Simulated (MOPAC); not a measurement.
# CH3BClFO (methoxychlorofluoroborane) at PM6-D3H4

What is the adiabatic ionisation energy of CH3BClFO (methoxychlorofluoroborane) at PM6-D3H4? 

The results are computed with MOPAC 23.2.5.

9 further runs of the same task are left out: 9 set aside as unsound or not needed.

### Step 1. Starting point

The species is CH3BClFO (8 atoms), meant as a singlet with charge 0. SMILES: `COB(F)Cl`. All atoms were displaced at random from a relaxed shape. The run starts from this shape.

Bond lengths: C1–O2 1.421 Å, O2–B3 1.344 Å, B3–F4 1.322 Å, B3–Cl5 1.745 Å, C1–H6 1.103 Å, C1–H7 1.095 Å, C1–H8 1.088 Å. Angles: C1–O2–B3 124.8°, O2–B3–F4 117.1°, O2–B3–Cl5 124.8°, F4–B3–Cl5 118.1°, O2–C1–H6 107.8°, O2–C1–H7 107.5°, O2–C1–H8 113.1°, H6–C1–H7 107.5°, H6–C1–H8 109.8°, H7–C1–H8 111.0°.

### Step 2. A structure relaxation at PM6-D3H4

File run.mop:

```
PM6-D3H4 DISP MULLIK CYCLES=300 GNORM=0.05 BONDS AUX(PRECISION=6) THREADS=1
job CH3BClFO
COB(F)Cl
C      0.657089 1    -0.395471 1     0.802472 1
O     -0.123468 1    -0.654724 1    -0.356739 1
B     -0.794328 1     0.278510 1    -1.053028 1
F     -1.458981 1    -0.127888 1    -2.120854 1
Cl    -0.827616 1     1.979242 1    -0.663344 1
H      1.703552 1    -0.654915 1     0.569795 1
H      0.316553 1    -1.077552 1     1.588157 1
H      0.599213 1     0.640004 1     1.132512 1
```

Started as:

```
$ mopac run.mop
```

run.out:

```text
MOPAC v23.2.5
PM6-D3H4 CALCULATION RESULTS
[...]
 *  GNORM      - EXIT WHEN GRADIENT NORM DROPS BELOW 0.050
[...]
           Empirical Formula: C H3 O B F Cl  =     8 atoms
      MOLECULAR POINT GROUP   :   Cs
[...]
 CYCLE:     1 TIME:   0.008 TIME LEFT:  2.00D  GRAD.:    40.819 HEAT: -193.0366
[...]
 CYCLE:    63 TIME:   0.000 TIME LEFT:  2.00D  GRAD.:     0.039 HEAT: -195.4363
[...]
     SCF FIELD WAS ACHIEVED
[...]
                              SUM =       -195.43626 KCAL/MOL = FINAL HEAT OF FORMATION
          TOTAL ENERGY            =      -1240.04620 EV
          ELECTRONIC ENERGY       =      -3284.19120 EV
          CORE-CORE REPULSION     =       2044.14500 EV
          COSMO AREA              =        113.29 SQUARE ANGSTROMS
          COSMO VOLUME            =         99.29 CUBIC ANGSTROMS
          GRADIENT NORM           =          0.03943          =       0.01394 PER ATOM
          IONIZATION POTENTIAL    =         11.575280 EV
          HOMO LUMO ENERGIES (EV) =        -11.575 -0.114
          NO. OF FILLED LEVELS    =         15
          MOLECULAR WEIGHT        =         96.2955         POINT GROUP:  Cs
[...]
                             CARTESIAN COORDINATES
   1    C        0.597176810    -0.364955042     0.816814413
   2    O       -0.217601658    -0.702291583    -0.315133647
   3    B       -0.799359874     0.281730114    -1.052135397
   4    F       -1.519804508    -0.180247589    -2.060869120
   5   Cl       -0.636702997     2.006099288    -0.732264334
   6    H        1.459542213     0.246299799     0.472050959
   7    H        0.917855280    -1.368151965     1.184716590
   8    H       -0.027936882     0.171057099     1.563823858
           Empirical Formula: C H3 O B F Cl  =     8 atoms
      MOLECULAR POINT GROUP   :   Cs
[...]
              NET ATOMIC CHARGES AND DIPOLE CONTRIBUTIONS
  ATOM NO.   TYPE          CHARGE      No. of ELECS.   s-Pop       p-Pop       d-Pop
    1          C          -0.153682        4.1537     1.11204     3.04164
    2          O          -0.426800        6.4268     1.76099     4.66581
    3          B           0.573367        2.4266     0.89492     1.53171
    4          F          -0.236520        7.2365     1.94900     5.28752
    5         Cl          -0.212652        7.2127     1.99245     5.21678     0.00342
    6          H           0.145855        0.8541     0.85415
    7          H           0.164593        0.8354     0.83541
    8          H           0.145839        0.8542     0.85416
 DIPOLE           X         Y         Z       TOTAL
 POINT-CHG.     1.909    -0.149     2.597     3.227
 HYBRID        -0.211    -0.033    -0.289     0.359
 SUM            1.699    -0.181     2.308     2.872
[...]
 * JOB ENDED NORMALLY *
[...]
```

Run time: 0.18 s. Hardware: 1 thread of Arm Neoverse V1, shared host.

The path in brief:

| step | energy from the first frame kept (eV) | largest force (eV/Å) |
| --- | --- | --- |
| 0 | 0.0000 | 0.7839 |
| 3 | -0.0650 | 0.6387 |
| 6 | -0.0786 | 0.1729 |
| 9 | -0.0802 | 0.0758 |
| 12 | -0.0807 | 0.0361 |
| 15 | -0.0809 | 0.0184 |
| 18 | -0.0810 | 0.0116 |
| 21 | -0.0811 | 0.0184 |
| 24 | -0.0812 | 0.0127 |
| 27 | -0.0810 | 0.0570 |
| 30 | -0.0817 | 0.0939 |
| 33 | -0.0839 | 0.2083 |
| 36 | -0.0867 | 0.0383 |
| 39 | -0.0910 | 0.2519 |
| 42 | -0.0954 | 0.0302 |
| 45 | -0.0989 | 0.1377 |
| 48 | -0.1020 | 0.0880 |
| 51 | -0.1032 | 0.0872 |
| 54 | -0.1040 | 0.0138 |
| 57 | -0.1041 | 0.0064 |
| 60 | -0.1041 | 0.0036 |
| 62 | -0.1041 | 0.0009 |

After the run. Bond lengths: C1–O2 1.435 Å, O2–B3 1.360 Å, B3–F4 1.323 Å, B3–Cl5 1.761 Å, C1–H6 1.112 Å, C1–H7 1.116 Å, C1–H8 1.112 Å. Angles: C1–O2–B3 120.0°, O2–B3–F4 113.2°, O2–B3–Cl5 124.8°, F4–B3–Cl5 122.1°, O2–C1–H6 109.0°, O2–C1–H7 102.2°, O2–C1–H8 108.9°, H6–C1–H7 111.9°, H6–C1–H8 112.3°, H7–C1–H8 111.9°.

### Step 3. The doublet cation: a geometry optimisation at PM6-D3H4

File calc.mop:

```
CHARGE=1 DOUBLET CYCLES=300 DISP UHF GNORM=0.05 PM6-D3H4 AUX(PRECISION=9) THREADS=1
job CH3BClFO

C      0.597177 1    -0.364955 1     0.816814 1
O     -0.217602 1    -0.702292 1    -0.315134 1
B     -0.799360 1     0.281730 1    -1.052135 1
F     -1.519805 1    -0.180248 1    -2.060869 1
Cl    -0.636703 1     2.006099 1    -0.732264 1
H      1.459542 1     0.246300 1     0.472051 1
H      0.917855 1    -1.368152 1     1.184717 1
H     -0.027937 1     0.171057 1     1.563824 1
```

Started as:

```
$ mopac calc.mop
```

calc.out:

```text
MOPAC v23.2.5
PM6-D3H4 CALCULATION RESULTS
[...]
 *  GNORM      - EXIT WHEN GRADIENT NORM DROPS BELOW 0.050
[...]
           Empirical Formula: C H3 O B F Cl  =     8 atoms
      MOLECULAR POINT GROUP   :   Cs
[...]
 CYCLE:     1 TIME:   0.008 TIME LEFT:  2.00D  GRAD.:   162.456 HEAT:  66.32192
[...]
 CYCLE:    79 TIME:   0.000 TIME LEFT:  2.00D  GRAD.:     0.048 HEAT:  47.36380
[...]
     SCF FIELD WAS ACHIEVED
[...]
                              SUM =         47.36380 KCAL/MOL = FINAL HEAT OF FORMATION
          TOTAL ENERGY            =      -1229.49828 EV
          ELECTRONIC ENERGY       =      -3264.49562 EV
          CORE-CORE REPULSION     =       2034.99734 EV
          COSMO AREA              =        115.70 SQUARE ANGSTROMS
          COSMO VOLUME            =        100.55 CUBIC ANGSTROMS
          GRADIENT NORM           =          0.04807          =       0.01700 PER ATOM
          IONIZATION POTENTIAL    =         16.528674 EV
          ALPHA SOMO LUMO (EV)    =        -16.649 -6.197
          BETA  SOMO LUMO (EV)    =        -16.529 -8.969
          NO. OF ALPHA ELECTRONS  =         15
          NO. OF BETA  ELECTRONS  =         14
          MOLECULAR WEIGHT        =         96.2955         POINT GROUP:  C1
[...]
                             CARTESIAN COORDINATES
   1    C        0.649726584    -0.707823398     0.575811916
   2    O       -0.605602453    -0.267881430     0.280375170
   3    B       -0.798452318     0.523867473    -1.022714518
   4    F       -0.827773129    -0.333368041    -1.999914076
   5   Cl       -0.991271368     2.186856956    -0.885993905
   6    H        1.474497923    -0.420576166    -0.116156893
   7    H        0.511445078    -1.862106639     0.667855470
   8    H        0.823387916    -0.415541127     1.678971770
           Empirical Formula: C H3 O B F Cl  =     8 atoms
      MOLECULAR POINT GROUP   :   C1
[...]
              NET ATOMIC CHARGES AND DIPOLE CONTRIBUTIONS
  ATOM NO.   TYPE          CHARGE      No. of ELECS.   s-Pop       p-Pop       d-Pop
    1          C          -0.287173        4.2872     1.14233     3.14484
    2          O           0.000656        5.9993     1.84367     4.15567
    3          B           0.594128        2.4059     0.94391     1.46196
    4          F          -0.183801        7.1838     1.94731     5.23649
    5         Cl           0.074437        6.9256     1.99279     4.92911     0.00366
    6          H           0.215107        0.7849     0.78489
    7          H           0.300928        0.6991     0.69907
    8          H           0.285718        0.7143     0.71428
 DIPOLE           X         Y         Z       TOTAL
 POINT-CHG.     3.513    -3.210     4.219     6.360
 HYBRID        -0.286    -0.078    -0.112     0.317
 SUM            3.227    -3.288     4.107     6.172
[...]
                    (S**2)  =    0.765007
[...]
 * JOB ENDED NORMALLY *
[...]
```

Run time: 0.3 s. Hardware: 1 thread of Arm Neoverse V1, shared host.

Steps, from the record of the run:

| step | energy from the first frame kept (eV) | largest force (eV/Å) |
| --- | --- | --- |
| 0 | 0.0000 | 5.0158 |
| 4 | -0.5758 | 1.1225 |
| 8 | -0.6139 | 0.0804 |
| 12 | -0.6180 | 0.1174 |
| 16 | -0.6411 | 0.4714 |
| 20 | -0.6751 | 0.2747 |
| 24 | -0.7205 | 0.2335 |
| 28 | -0.7629 | 0.2048 |
| 32 | -0.7811 | 0.2107 |
| 36 | -0.7854 | 0.0620 |
| 40 | -0.7880 | 0.1248 |
| 44 | -0.7922 | 0.1018 |
| 48 | -0.8021 | 0.0843 |
| 52 | -0.8086 | 0.2432 |
| 56 | -0.8125 | 0.2307 |
| 60 | -0.8164 | 0.2410 |
| 64 | -0.8203 | 0.1060 |
| 68 | -0.8218 | 0.0494 |
| 72 | -0.8221 | 0.0127 |
| 76 | -0.8221 | 0.0046 |
| 78 | -0.8221 | 0.0011 |

After the run. Bond lengths: C1–O2 1.363 Å, O2–B3 1.537 Å, B3–F4 1.300 Å, B3–Cl5 1.680 Å, C1–H6 1.114 Å, C1–H7 1.166 Å, C1–H8 1.154 Å. Angles: C1–O2–B3 117.8°, O2–B3–F4 107.5°, O2–B3–Cl5 117.1°, F4–B3–Cl5 135.3°, O2–C1–H6 117.6°, O2–C1–H7 103.1°, O2–C1–H8 105.3°, H6–C1–H7 113.1°, H6–C1–H8 114.6°, H7–C1–H8 101.1°.

### Step 4. Summary of results

At PM6-D3H4:

```
                                                               quantity            value
                               run 1, PM6-D3H4: total energy at the end     -45.57086 Eh
                                         run 1, PM6-D3H4: dipole moment           2.87 D
                                           run 1, PM6-D3H4: HOMO energy        -11.57 eV
                                           run 1, PM6-D3H4: LUMO energy         -0.11 eV
                                         run 1, PM6-D3H4: HOMO–LUMO gap         11.46 eV
                                     run 1, PM6-D3H4: dispersion energy     -1.49 kJ/mol
                                     run 1, PM6-D3H4: heat of formation  -195.4 kcal/mol
                                doublet cation: total energy at the end     -45.18323 Eh
                             doublet cation: HOMO energy (over α and β)        -16.53 eV
                             doublet cation: LUMO energy (over α and β)         -8.97 eV
                                      doublet cation: dispersion energy     -2.19 kJ/mol
                                      doublet cation: heat of formation    47.4 kcal/mol
                                                   doublet cation: ⟨S²⟩            0.765
adiabatic ionisation energy (to the doublet cation, no zero-point term)        10.529 eV
```

**Reading.** The adiabatic ionisation energy (to the doublet cation, no zero-point term) is 10.53 eV (1016 kJ/mol). The optimisation (run 1, PM6-D3H4) took 62 steps and changed the energy by -0.104 eV. The optimisation (doublet cation) took 78 steps and changed the energy by -0.822 eV.
